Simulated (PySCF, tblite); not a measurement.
# C4H12BrFSi2: geometry, infrared bands and NMR shifts

What infrared bands and NMR shifts should C4H12BrFSi2 (`FC[C@H](C[SiH3])[SiH2]CBr`) show?

Computed with tblite 0.8.0 and PySCF 2.14.0, with density-fitted response routines of our own, on a single molecule in the gas phase. Atoms count from 0, in the outputs and in this text.

### Step 1. The molecule as given

20 atoms, charge 0, multiplicity 1; geometry from: force field or distance geometry start.

Bonds of the start (Å): F0–C1 1.38, C1–C2 1.53, C2–C3 1.54, C3–Si4 1.88, C2–Si5 1.93, Si5–C6 1.84, C6–Br7 1.95, C1–H8 1.09, C1–H9 1.09, C2–H10 1.11, C3–H11 1.11, C3–H12 1.09, Si4–H13 1.47, Si4–H14 1.49, Si4–H15 1.48, Si5–H16 1.48, Si5–H17 1.48, C6–H18 1.10, C6–H19 1.10.

### Step 2. Geometry optimisation with GFN2-xTB

Job settings and geometry (Å):

```
{"job": {"kind": "relax", "xc": "GFN2-xTB", "basis": "xTB"}, "charge": 0, "multiplicity": 1}
F      0.176600     0.874000     1.763200
C     -0.491100     1.423800     0.692000
C     -0.326500     0.484900    -0.506500
C     -0.830600    -0.946300    -0.225900
Si    -2.681800    -1.201800    -0.016300
Si     1.487900     0.508400    -1.151700
C      2.650400    -0.109000     0.133700
Br     4.473900    -0.144900    -0.564100
H     -1.528300     1.547600     0.989300
H     -0.068700     2.412200     0.523200
H     -0.924400     0.908700    -1.338800
H     -0.338500    -1.344400     0.683900
H     -0.530000    -1.614400    -1.028200
H     -3.175800    -0.387100     1.109600
H     -3.369400    -0.741900    -1.258900
H     -2.985300    -2.631400     0.229600
H      1.535200    -0.327700    -2.372100
H      1.802700     1.904700    -1.536900
H      2.685500     0.529600     1.029600
H      2.433100    -1.134300     0.455800
```

Run with:

```
> OMP_NUM_THREADS=1 python probes_run.py task.json out
```

The driver reads the jobs from task.json and runs them one after another.

Standard output:

```text
step      E/eV     max force
  0    -733.15215    1.775
  1    -733.23175    0.426
  2    -733.24443    0.212
  3    -733.25450    0.210
  4    -733.26261    0.272
  5    -733.27069    0.232
  6    -733.27522    0.148
  7    -733.27767    0.119
  8    -733.27918    0.094
  9    -733.28040    0.085
 10    -733.28145    0.079
 11    -733.28264    0.093
 12    -733.28400    0.084
 13    -733.28528    0.079
 14    -733.28626    0.084
 15    -733.28707    0.078
 16    -733.28797    0.069
 17    -733.28891    0.076
 18    -733.28960    0.058
 19    -733.29003    0.057
 20    -733.29041    0.055
 21    -733.29090    0.068
 22    -733.29148    0.064
 23    -733.29198    0.055
 24    -733.29236    0.057
 25    -733.29278    0.054
 26    -733.29340    0.076
 27    -733.29417    0.082
 28    -733.29483    0.054
 29    -733.29524    0.037
 30    -733.29552    0.035
 31    -733.29584    0.041
 32    -733.29623    0.053
 33    -733.29658    0.053
 34    -733.29684    0.040
 35    -733.29702    0.039
 36    -733.29720    0.034
 37    -733.29739    0.044
 38    -733.29753    0.033
 39    -733.29764    0.028
 40    -733.29773    0.026
 41    -733.29784    0.033
 42    -733.29797    0.036
 43    -733.29810    0.032
 44    -733.29824    0.029
 45    -733.29840    0.036
 46    -733.29858    0.054
 47    -733.29879    0.049
 48    -733.29899    0.037
 49    -733.29915    0.030
 50    -733.29928    0.035
 51    -733.29940    0.041
 52    -733.29950    0.026
 53    -733.29958    0.020
 54    -733.29966    0.021
 55    -733.29973    0.029
 56    -733.29985    0.028
 57    -733.29999    0.032
 58    -733.30014    0.037
 59    -733.30027    0.026
 60    -733.30038    0.026
 61    -733.30049    0.032
 62    -733.30065    0.042
 63    -733.30083    0.049
 64    -733.30102    0.034
 65    -733.30117    0.031
 66    -733.30130    0.027
 67    -733.30140    0.029
 68    -733.30150    0.026
 69    -733.30161    0.027
 70    -733.30172    0.028
 71    -733.30185    0.029
 72    -733.30195    0.024
 73    -733.30202    0.016
 74    -733.30206    0.014
 75    -733.30210    0.013
 76    -733.30214    0.017
 77    -733.30219    0.017
 78    -733.30224    0.018
 79    -733.30228    0.013
 80    -733.30231    0.013
 81    -733.30233    0.010
```

Relaxation path: (not every step is listed)

| step | energy from step 0 (eV) | largest force (eV/Å) |
| --- | --- | --- |
| 0 | 0.0000 | 1.7750 |
| 1 | -0.0796 | 0.4262 |
| 2 | -0.0923 | 0.2115 |
| 3 | -0.1024 | 0.2100 |
| 4 | -0.1105 | 0.2725 |
| 5 | -0.1185 | 0.2320 |
| 6 | -0.1231 | 0.1481 |
| 7 | -0.1255 | 0.1193 |
| 8 | -0.1270 | 0.0939 |
| 14 | -0.1341 | 0.0839 |
| 20 | -0.1383 | 0.0549 |
| 26 | -0.1413 | 0.0764 |
| 32 | -0.1441 | 0.0532 |
| 38 | -0.1454 | 0.0328 |
| 44 | -0.1461 | 0.0289 |
| 50 | -0.1471 | 0.0348 |
| 56 | -0.1477 | 0.0280 |
| 62 | -0.1485 | 0.0424 |
| 68 | -0.1494 | 0.0260 |
| 74 | -0.1499 | 0.0139 |
| 76 | -0.1500 | 0.0175 |
| 77 | -0.1500 | 0.0171 |
| 78 | -0.1501 | 0.0178 |
| 79 | -0.1501 | 0.0135 |
| 80 | -0.1502 | 0.0126 |
| 81 | -0.1502 | 0.0095 |

Distances of close pairs at the start and the end, largest changes first:

| bond | before (Å) | after (Å) | change (Å) |
| --- | --- | --- | --- |
| Si5–C6 | 1.840 | 1.906 | +0.066 |
| Si4–H14 | 1.493 | 1.465 | -0.027 |
| C3–Si4 | 1.880 | 1.907 | +0.026 |
| Si4–H15 | 1.482 | 1.462 | -0.020 |
| C3–H11 | 1.108 | 1.092 | -0.017 |
| Si5–H17 | 1.482 | 1.466 | -0.016 |
| C2–H10 | 1.109 | 1.093 | -0.016 |
| C6–H18 | 1.101 | 1.086 | -0.014 |

The end geometry stands in the next job.

### Step 3. Infrared spectrum with GFN2-xTB

Job settings and geometry (Å):

```
{"job": {"kind": "ir", "xc": "GFN2-xTB", "basis": "xTB"}, "charge": 0, "multiplicity": 1}
F      0.299953     1.139561     1.661490
C     -0.562138     1.438628     0.627650
C     -0.348883     0.487432    -0.536270
C     -0.790483    -0.935508    -0.176931
Si    -2.674690    -1.169546    -0.002568
Si     1.465270     0.527964    -1.145534
C      2.652542    -0.196735     0.156945
Br     4.439714    -0.209027    -0.625731
H     -1.573104     1.365685     1.040503
H     -0.352151     2.474427     0.342632
H     -0.974694     0.859629    -1.351992
H     -0.293174    -1.231571     0.748799
H     -0.433522    -1.621541    -0.949105
H     -3.183759    -0.536618     1.216256
H     -3.317242    -0.553960    -1.166792
H     -2.955505    -2.603763     0.044717
H      1.561469    -0.302284    -2.350763
H      1.879197     1.908949    -1.413535
H      2.720540     0.396277     1.064699
H      2.435512    -1.227320     0.425835
```

Standard output:

```text
mode    cm-1     km/mol
  1      23.4      0.62
  2      37.9      0.48
  3      49.4      7.70
  4      78.9      2.42
  5      84.9      3.70
  6     125.8      1.17
  7     128.1      1.46
  8     181.0      0.49
  9     207.1      4.67
 10     260.5      7.06
 11     334.2      0.55
 12     453.9     33.89
 13     506.9     31.98
 14     526.8     34.90
 15     553.9      9.90
 16     581.1     49.50
 17     601.0     14.74
 18     677.1    104.81
 19     729.2    142.14
 20     731.3     45.73
 21     745.5      9.42
 22     757.6    190.90
 23     767.8    168.33
 24     773.6    381.61
 25     793.5    199.86
 26     806.0    272.58
 27     812.4    119.94
 28     922.9     10.56
 29     975.6     96.85
 30    1046.4      2.23
 31    1078.2      9.45
 32    1119.6     16.21
 33    1151.1     31.76
 34    1175.3      3.55
 35    1187.7     20.27
 36    1222.5      2.09
 37    1284.0     15.75
 38    1316.7      4.57
 39    1328.7      7.33
 40    1419.1     15.63
 41    1455.6      4.26
 42    1479.2      1.31
 43    2251.6    274.94
 44    2255.7    151.12
 45    2258.9    456.53
 46    2263.3    156.35
 47    2280.8    315.09
 48    2941.2     19.26
 49    2944.5     43.10
 50    2953.9     60.39
 51    2955.6     42.34
 52    2979.6     25.00
 53    3009.2      6.87
 54    3020.0      3.26
```

Which atoms move in the most intense modes:

| cm⁻¹ | km/mol | atoms |
| --- | --- | --- |
| 758 | 190.9 | H16 38 %, H17 35 % |
| 768 | 168.3 | H14 16 %, H13 12 %, H15 11 %, C3 10 % |
| 774 | 381.6 | H14 27 %, H15 25 %, Si5 14 % |
| 794 | 199.9 | H13 40 %, H14 38 % |
| 806 | 272.6 | H13 43 %, H15 38 % |
| 2252 | 274.9 | H14 62 %, H13 26 % |
| 2259 | 456.5 | H13 57 %, H16 15 %, H17 15 % |
| 2281 | 315.1 | H15 96 % |

### Step 4. Nuclear shieldings: PBE0/pcSseg-1

Same as in step 3 but for these lines:

```diff
@@ -1,2 +1,2 @@
-{"job": {"kind": "ir", "xc": "GFN2-xTB", "basis": "xTB"}, "charge": 0, "multiplicity": 1}
+{"job": {"kind": "nmr", "xc": "PBE0", "basis": "pcSseg-1"}, "charge": 0, "multiplicity": 1}
 F      0.299953     1.139561     1.661490
```

With the program's defaults for keys left out, this is: GIAO PBE0/pcSseg-1 NMR shielding, non-relativistic, gas phase.

Standard output:

```text
coarse grid: 75840 points
cycle   1  E = -3411.4082179351  dE = -7.543e-01  |g| = 8.429e-01  |ddm| = 3.944e+00
cycle   2  E = -3411.3860510680  dE =  2.217e-02  |g| = 7.405e-01  |ddm| = 8.805e-01
cycle   3  E = -3411.4594898060  dE = -7.344e-02  |g| = 2.088e-01  |ddm| = 6.509e-01
cycle   4  E = -3411.4665384363  dE = -7.049e-03  |g| = 3.180e-02  |ddm| = 1.579e-01
cycle   5  E = -3411.4666524548  dE = -1.140e-04  |g| = 1.098e-02  |ddm| = 3.022e-02
cycle   6  E = -3411.4666823000  dE = -2.985e-05  |g| = 2.163e-03  |ddm| = 1.153e-02
cycle   7  E = -3411.4666832208  dE = -9.207e-07  |g| = 5.195e-04  |ddm| = 2.340e-03
final grid: 157832 points
cycle   8  E = -3411.4666530512  dE = -4.663e-08  |g| = 6.572e-04  |ddm| = 2.339e-03
cycle   9  E = -3411.4666529835  dE =  6.769e-08  |g| = 8.731e-04  |ddm| = 1.332e-03
cycle  10  E = -3411.4666531292  dE = -1.457e-07  |g| = 8.356e-05  |ddm| = 7.440e-04
cycle  11  E = -3411.4666531309  dE = -1.692e-09  |g| = 8.826e-06  |ddm| = 8.469e-05
cycle  12  E = -3411.4666531309  dE = -1.000e-11  |g| = 3.509e-06  |ddm| = 1.295e-05
converged SCF energy = -3411.4666531309

GIAO shielding tensors (ppm)
atom      isotropic    diamagn.    paramagn.     s11        s22        s33       span
  0 F      420.252     477.350     -57.098    369.990    422.118    468.648     98.658
  1 C       99.453     242.895    -143.442     62.169     85.592    150.597     88.427
  2 C      156.559     253.986     -97.427    148.895    151.026    169.756     20.861
  3 C      179.692     253.257     -73.565    164.688    179.791    194.598     29.910
  4 Si     421.319     879.875    -458.556    377.309    418.856    467.793     90.483
  5 Si     375.767     880.030    -504.263    344.174    364.534    418.593     74.419
  6 C      166.288     251.049     -84.760    144.335    152.057    202.474     58.139
  7 Br    2466.676    3119.589    -652.913   2113.356   2222.033   3064.639    951.283
  8 H       26.740      30.800      -4.061     22.224     27.031     30.964      8.739
  9 H       26.856      30.119      -3.263     22.972     26.208     31.387      8.415
 10 H       30.987      33.849      -2.862     26.395     30.044     36.521     10.126
 11 H       30.577      33.825      -3.249     25.846     31.154     34.730      8.883
 12 H       30.818      32.957      -2.139     24.142     31.576     36.736     12.595
 13 H       27.537      29.107      -1.570     23.548     26.526     32.536      8.987
 14 H       28.093      29.152      -1.060     24.593     26.377     33.308      8.714
 15 H       27.750      28.441      -0.691     24.008     25.482     33.759      9.751
 16 H       27.548      29.526      -1.978     23.310     27.643     31.692      8.382
 17 H       27.326      29.295      -1.969     23.124     26.890     31.964      8.840
 18 H       28.797      30.188      -1.390     20.434     28.776     37.182     16.748
 19 H       28.819      30.868      -2.049     20.939     28.883     36.634     15.696
```

It took 38 s on 1 thread of Intel Xeon 6975P-C, shared host; peak memory 1.1 GiB.

The references, computed at this level on geometries of the same kind, shield at (ppm): 1H TMS 31.72, 13C TMS 186.9, 29Si TMS 349.2, 19F CFCl3 170.9, 79Br HBr 2622. Their shielding less the atom's gives the shift. The references are single molecules in the gas phase, so shifts against H2O, NH3, PH3, H3PO4 or CFCl3 are not on the usual liquid scales and can be off by tens of ppm. Atoms listed in one row are averaged.

| atoms | environment | σ (ppm) | δ (ppm) | δ scaled to CDCl3 |
| --- | --- | --- | --- | --- |
| C1 | sp3 CH2 bonded to F | 99.5 | 87.5 | 83.5 |
| C2 | sp3 CH bonded to Si | 156.6 | 30.4 | 27.7 |
| C6 | sp3 CH2 bonded to Br and Si | 166.3 | 20.6 | 3.4 |
| C3 | sp3 CH2 bonded to Si | 179.7 | 7.2 | 5.1 |
| H8 | hydrogen on an sp3 CH2 bonded to F | 26.74 | 4.98 | 4.80 |
| H9 | hydrogen on an sp3 CH2 bonded to F | 26.86 | 4.86 | 4.69 |
| H17 | hydrogen on a silicon bonded to 2 C | 27.33 | 4.39 | – |
| H16 | hydrogen on a silicon bonded to 2 C | 27.55 | 4.17 | – |
| H13, H14, H15 | hydrogen on a silicon bonded to C | 27.79 | 3.92 | – |
| H18 | hydrogen on an sp3 CH2 bonded to Br and Si | 28.80 | 2.92 | 2.86 |
| H19 | hydrogen on an sp3 CH2 bonded to Br and Si | 28.82 | 2.90 | 2.84 |
| H11 | hydrogen on an sp3 CH2 bonded to Si | 30.58 | 1.14 | 1.18 |
| H12 | hydrogen on an sp3 CH2 bonded to Si | 30.82 | 0.90 | 0.95 |
| H10 | hydrogen on an sp3 CH bonded to Si | 30.99 | 0.73 | 0.79 |
| F0 | fluorine on an sp3 carbon | 420.3 | -249.3 | – |
| Si5 | silicon bonded to 2 C, 2 H | 375.8 | -26.6 | – |
| Si4 | silicon bonded to C, 3 H | 421.3 | -72.2 | – |
| Br7 | bromine bonded to C | 2467 | 155 | – |

The scaled column applies a straight-line fit of computed shieldings to shifts measured in CDCl3, with any fitted terms for Cl, Br or S neighbours, and one for carbons that bear F (root-mean-square error 0.16 ppm for H, 1.9 ppm for C).

Charges from the same density, by scheme (e):

| atoms | Mulliken | IAO | Hirshfeld | ESP fit |
| --- | --- | --- | --- | --- |
| F0 | -0.34 | -0.34 | -0.10 | -0.23 |
| C1 | 0.21 | 0.05 | 0.02 | 0.07 |
| C2 | -0.61 | -0.39 | -0.12 | 0.03 |
| C3 | -0.51 | -0.53 | -0.16 | -0.24 |
| Si4 | 0.49 | 0.59 | 0.32 | 0.30 |
| Si5 | 0.70 | 0.76 | 0.32 | 0.40 |
| C6 | -0.49 | -0.57 | -0.14 | -0.57 |
| Br7 | -0.19 | -0.06 | -0.05 | -0.09 |

Mayer bond orders: F0–C1 0.86, C1–C2 1.02, C2–C3 0.99, C3–Si4 0.91, C2–Si5 0.84, Si5–C6 0.85, C6–Br7 0.98.

### Step 5. Outcome

| quantity | value |
| --- | --- |
| strongest single infrared mode (GFN2-xTB) | 2259 cm⁻¹, 457 km/mol |
| zero-point energy (GFN2-xTB) | 89.5 kcal/mol |
| 13C shifts against TMS (PBE0/pcSseg-1) | 87.5, 30.4, 20.6, 7.2 ppm |
| 1H shifts against TMS (PBE0/pcSseg-1, means over atoms taken as alike) | 4.98, 4.86, 4.39, 4.17, 3.92, 2.92, 2.90, 1.14, 0.90, 0.73 ppm |
| 19F shifts against CFCl3 (PBE0/pcSseg-1) | -249.3 ppm |
| 29Si shifts against TMS (PBE0/pcSseg-1) | -26.6, -72.2 ppm |
| 79Br shifts against HBr (PBE0/pcSseg-1) | 155 ppm |

Relaxing lowered the energy by 0.150 eV in 81 steps; the close pair that moved most is Si5–C6, from 1.840 to 1.906 Å. All 54 modes are real, so the xTB geometry is a minimum. GFN2-xTB is a fitted tight-binding method: band positions and strengths are rough. Its intensities can rank the bands wrongly. C6 stands next to heavy halogen, whose spin-orbit shielding this run leaves out, so the computed shift lies too far downfield, most of all for carbon beside Br or I. The most deshielded carbon is C1 (sp3 CH2 bonded to F), at 87.5 ppm: pulled downfield by the heteroatom. At PBE0/pcSseg-1: Shielding is most anisotropic at Br7 (span 951 ppm, paramagnetic term -653 ppm). Spin-orbit coupling is left out, which matters for shieldings and couplings at and beside the heavy atoms.
